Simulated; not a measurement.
# An O vacancy in cuprite Ag2O, 47 atoms, charge +2

Wanted: path and barrier of the jump (PBEsol and HSE06).

All numbers are computed with an electronic-structure code (PAW, plane waves).

### Step 1. Starting point

47 atoms (32 Ag, 15 O); a = 9.415 Å, b = 9.415 Å, c = 9.415 Å, α = 90.00°, β = 90.00°, γ = 90.00°. All atoms were shaken off their sites by about 0.02 Å along each axis; atoms next to an added one may be pushed further to make room. Defect site 1: (0.500, 0.500, 0.500).

Steps to follow: (2) PBEsol relaxation at the single k point (¼, ¼, ¼), on 1 × NVIDIA GB200 with 8 threads of Arm Neoverse-V2; (3) HSE06 single point at the single k point (¼, ¼, ¼), on 1 × NVIDIA GB200 with 8 threads of Arm Neoverse-V2; (4) PBEsol band at the single k point (¼, ¼, ¼), on 1 × NVIDIA GB200 with 8 threads of Arm Neoverse-V2; (5) HSE06 single point at the single k point (¼, ¼, ¼), on 1 × NVIDIA GB200 with 8 threads of Arm Neoverse-V2.

### Step 2. Relaxation of the positions (PBEsol)

in.yaml reads:

```yaml
crystal:
  lattice:
    - [9.414896, 0.000000, 0.000000]
    - [0.000000, 9.414896, 0.000000]
    - [0.000000, 0.000000, 9.414896]
  atoms:
    - { symbol: Ag, position: [0.127665, 0.126813, 0.126081] }
    - { symbol: Ag, position: [0.127635, 0.127227, 0.628972] }
    - { symbol: Ag, position: [0.127092, 0.626993, 0.123178] }
    - { symbol: Ag, position: [0.123463, 0.623542, 0.627634] }
    - { symbol: Ag, position: [0.623886, 0.127920, 0.117345] }
    - { symbol: Ag, position: [0.627542, 0.126900, 0.628701] }
    - { symbol: Ag, position: [0.622157, 0.628642, 0.121143] }
    - { symbol: Ag, position: [0.626032, 0.626883, 0.623768] }
    - { symbol: Ag, position: [0.373072, 0.375832, 0.122480] }
    - { symbol: Ag, position: [0.376468, 0.374270, 0.621704] }
    - { symbol: Ag, position: [0.374502, 0.875618, 0.121403] }
    - { symbol: Ag, position: [0.374633, 0.872930, 0.627928] }
    - { symbol: Ag, position: [0.876009, 0.371703, 0.126086] }
    - { symbol: Ag, position: [0.872264, 0.375971, 0.624576] }
    - { symbol: Ag, position: [0.872675, 0.875484, 0.130003] }
    - { symbol: Ag, position: [0.872676, 0.873647, 0.624957] }
    - { symbol: Ag, position: [0.377050, 0.126604, 0.377436] }
    - { symbol: Ag, position: [0.372017, 0.123114, 0.878147] }
    - { symbol: Ag, position: [0.380401, 0.624122, 0.376684] }
    - { symbol: Ag, position: [0.378816, 0.623700, 0.874695] }
    - { symbol: Ag, position: [0.874305, 0.124049, 0.373644] }
    - { symbol: Ag, position: [0.873730, 0.122023, 0.879482] }
    - { symbol: Ag, position: [0.872653, 0.626543, 0.377750] }
    - { symbol: Ag, position: [0.875649, 0.626557, 0.873749] }
    - { symbol: Ag, position: [0.126421, 0.374620, 0.375224] }
    - { symbol: Ag, position: [0.123149, 0.376420, 0.874151] }
    - { symbol: Ag, position: [0.123687, 0.875505, 0.375315] }
    - { symbol: Ag, position: [0.122684, 0.872994, 0.873400] }
    - { symbol: Ag, position: [0.623703, 0.376907, 0.379025] }
    - { symbol: Ag, position: [0.624873, 0.373855, 0.874623] }
    - { symbol: Ag, position: [0.625691, 0.878335, 0.375304] }
    - { symbol: Ag, position: [0.622621, 0.876930, 0.876509] }
    - { symbol: O, position: [0.000815, 0.997945, 0.002326] }
    - { symbol: O, position: [0.997001, 0.998848, 0.501274] }
    - { symbol: O, position: [0.000029, 0.501187, 0.000392] }
    - { symbol: O, position: [0.002160, 0.499728, 0.501771] }
    - { symbol: O, position: [0.499971, 0.000758, 0.001012] }
    - { symbol: O, position: [0.498172, 0.003347, 0.500227] }
    - { symbol: O, position: [0.500139, 0.500127, 0.000758] }
    - { symbol: O, position: [0.252970, 0.246700, 0.252205] }
    - { symbol: O, position: [0.253134, 0.248557, 0.751915] }
    - { symbol: O, position: [0.251522, 0.748009, 0.249354] }
    - { symbol: O, position: [0.248083, 0.751716, 0.749996] }
    - { symbol: O, position: [0.750769, 0.245966, 0.250912] }
    - { symbol: O, position: [0.748374, 0.250511, 0.749410] }
    - { symbol: O, position: [0.749047, 0.749820, 0.252142] }
    - { symbol: O, position: [0.746304, 0.750044, 0.745343] }
  symmetry: { detect: false }
kpoints:
  mp_grid: { grid: [1, 1, 1], shift: [0.25, 0.25, 0.25] }
hamiltonian:
  xc: pbesol
total_charge: 2
scf:
  occupations: { method: fermi_dirac, width: 0.01 }
relax:
  f_tol: 0.03
  max_steps: 80
  escape_saddle: false
  adjacent_minimum: "off"
output:
  forces: true
  eigenvalues: true
  populations: true
  charged_corrections: { epsilon: 8.8 }
```

Launch:

```console
> dft run in.yaml --threads 8 --pin off --max-ram 118750MiB --runs-dir r --events-out ev --progress --plain --backend cuda --devices 0, --max-vram 170GiB
```

The log of this run was not kept. Its report gave:

```
                           item             value
                    plane waves             16279
                       k points                 1
                          bands               418
                      electrons               696
SCF iterations of the last step                 3
               free energy (eV)      -249108.6923
        E at zero smearing (eV)      -249108.6923
              Fermi energy (eV)            10.343
           largest force (eV/Å)  0.020 on atom 47
             monopole term (eV)             0.986
```

It took 4.9 s on 1 × NVIDIA GB200 with 8 threads of Arm Neoverse-V2, shared host; peak host memory 1.8 GiB.

Step by step:

```
accepted step  energy change (eV)  largest force component (eV/Å)  SCF cycles
            1               0.000                           1.557           9
            2              -1.256                           0.816           7
            3              -1.519                           0.551           8
            4              -1.553                           0.273           8
            5              -1.622                           0.126           9
            6              -1.625                           0.105           9
            7              -1.637                           0.017           9
            8              -1.637                           0.017           3
```

Largest shifts, less the median shift:

```
atom  shift (Å)      dx      dy      dz
Ag29      0.347  -0.194   0.225   0.180
 Ag8      0.335  -0.231  -0.199  -0.137
Ag10      0.324   0.158   0.235  -0.158
Ag19      0.299   0.145  -0.139   0.221
 O44      0.255  -0.165   0.154   0.117
 O41      0.195   0.065   0.111  -0.147
 O40      0.191   0.069   0.151   0.093
 O33      0.186   0.107   0.114   0.101
```

Distances from the vacant site:

```
atom  before (Å)  after (Å)  own shift (Å)
Ag29       1.999      1.664          0.337
Ag10       2.017      1.691          0.330
Ag19       1.995      1.700          0.301
 Ag8       2.048      1.722          0.331
Ag17       3.877      3.758          0.135
 Ag9       3.928      3.777          0.176
Ag25       3.892      3.787          0.144
```

Top filled level 10.238 eV, lowest empty level 10.442 eV: 0.20 eV apart at the single k point (¼, ¼, ¼). This point lies off Γ, so the spacing can exceed the gap by much.

### Step 3. Single point with HSE06

in.yaml reads:

```yaml
crystal:
  lattice:
    - [9.414896, 0.000000, 0.000000]
    - [0.000000, 9.414896, 0.000000]
    - [0.000000, 0.000000, 9.414896]
  atoms:
    - { symbol: Ag, position: [0.137888, 0.135008, 0.136914] }
    - { symbol: Ag, position: [0.129773, 0.130248, 0.618037] }
    - { symbol: Ag, position: [0.129807, 0.618938, 0.129780] }
    - { symbol: Ag, position: [0.107822, 0.627133, 0.627178] }
    - { symbol: Ag, position: [0.617412, 0.131686, 0.131244] }
    - { symbol: Ag, position: [0.628895, 0.107244, 0.630256] }
    - { symbol: Ag, position: [0.627854, 0.629008, 0.108493] }
    - { symbol: Ag, position: [0.602545, 0.605509, 0.608636] }
    - { symbol: Ag, position: [0.384595, 0.386095, 0.133111] }
    - { symbol: Ag, position: [0.394318, 0.398985, 0.604350] }
    - { symbol: Ag, position: [0.376841, 0.868469, 0.128060] }
    - { symbol: Ag, position: [0.369605, 0.866827, 0.621279] }
    - { symbol: Ag, position: [0.866677, 0.377076, 0.129496] }
    - { symbol: Ag, position: [0.867268, 0.367692, 0.623441] }
    - { symbol: Ag, position: [0.883145, 0.880696, 0.128610] }
    - { symbol: Ag, position: [0.870156, 0.870045, 0.621509] }
    - { symbol: Ag, position: [0.384881, 0.135263, 0.385843] }
    - { symbol: Ag, position: [0.377337, 0.128197, 0.867775] }
    - { symbol: Ag, position: [0.396940, 0.609155, 0.399577] }
    - { symbol: Ag, position: [0.369877, 0.621600, 0.864968] }
    - { symbol: Ag, position: [0.866341, 0.128889, 0.377821] }
    - { symbol: Ag, position: [0.883462, 0.126558, 0.883396] }
    - { symbol: Ag, position: [0.865683, 0.621355, 0.369102] }
    - { symbol: Ag, position: [0.870714, 0.620211, 0.871216] }
    - { symbol: Ag, position: [0.132147, 0.384885, 0.384947] }
    - { symbol: Ag, position: [0.128411, 0.375664, 0.867962] }
    - { symbol: Ag, position: [0.127783, 0.868235, 0.376088] }
    - { symbol: Ag, position: [0.128212, 0.880212, 0.881643] }
    - { symbol: Ag, position: [0.604190, 0.400560, 0.397551] }
    - { symbol: Ag, position: [0.623148, 0.369196, 0.868867] }
    - { symbol: Ag, position: [0.622016, 0.868732, 0.370025] }
    - { symbol: Ag, position: [0.622088, 0.870213, 0.870761] }
    - { symbol: O, position: [0.013288, 0.009828, 0.012404] }
    - { symbol: O, position: [0.999513, 0.000154, 0.498301] }
    - { symbol: O, position: [0.000457, 0.497086, 0.000938] }
    - { symbol: O, position: [0.988544, 0.498625, 0.499527] }
    - { symbol: O, position: [0.499442, 0.000553, 0.000394] }
    - { symbol: O, position: [0.499258, 0.991973, 0.500087] }
    - { symbol: O, position: [0.499488, 0.500371, 0.990130] }
    - { symbol: O, position: [0.261366, 0.262585, 0.261488] }
    - { symbol: O, position: [0.261104, 0.260107, 0.735696] }
    - { symbol: O, position: [0.260647, 0.736535, 0.260161] }
    - { symbol: O, position: [0.238508, 0.749608, 0.748626] }
    - { symbol: O, position: [0.734310, 0.262169, 0.262734] }
    - { symbol: O, position: [0.751000, 0.237575, 0.752714] }
    - { symbol: O, position: [0.749495, 0.751090, 0.239449] }
    - { symbol: O, position: [0.739462, 0.738076, 0.739553] }
  symmetry: { detect: false }
kpoints:
  mp_grid: { grid: [1, 1, 1], shift: [0.25, 0.25, 0.25] }
hamiltonian:
  xc: hse06
total_charge: 2
scf:
  occupations: { method: fermi_dirac, width: 0.01 }
output:
  forces: true
  eigenvalues: true
  populations: true
  charged_corrections: { epsilon: 8.8 }
  eigenstates: { kpoints: [[0.25, 0.25, 0.25]], e_range: [-6.0, 6.0], localisation: true }
```

Launch:

```console
> dft run in.yaml --threads 8 --pin off --max-ram 118750MiB --runs-dir r --events-out ev --progress --plain --backend cuda --devices 0, --max-vram 170GiB
```

From the report of the run (the log itself wasn't saved):

```
                   item             value
            plane waves             16279
               k points                 1
                  bands               418
              electrons               696
         SCF iterations                31
   outer exchange loops                 2
       free energy (eV)      -251494.3106
E at zero smearing (eV)      -251494.3106
      Fermi energy (eV)             9.814
   largest force (eV/Å)  0.173 on atom 10
     monopole term (eV)             0.986
```

It took 16 s on 1 × NVIDIA GB200 with 8 threads of Arm Neoverse-V2, shared host; peak host memory 3.2 GiB.

The program warns that the k points sampled are too few to trust the gap.

Spacing of the frontier levels at the single k point (¼, ¼, ¼): 0.45 eV (9.588 to 10.038 eV). This point lies off Γ, so the spacing can exceed the gap by much.

Frontier states and how far they spread:

```
level (eV)  spin  filling  atoms sharing it  main element  its share  largest atom
     -0.25  both     2.00              33.0            Ag       0.70             –
     -0.08  both     2.00              30.2            Ag       0.71             –
     -0.07  both     2.00              27.2            Ag       0.71             –
     -0.06  both     2.00              29.1            Ag       0.71             –
     -0.03  both     2.00              30.7            Ag       0.70             –
     -0.02  both     2.00              30.4            Ag       0.69             –
      0.00  both     2.00              26.3            Ag       0.77             –
      0.45  both     0.00              35.5            Ag       0.67             –
```

On these atoms HSE06 leaves forces up to 0.17 eV/Å (on Ag10), as they were relaxed at another level of theory (and may have been on other k points).

(Continued in part 2 of 2.)
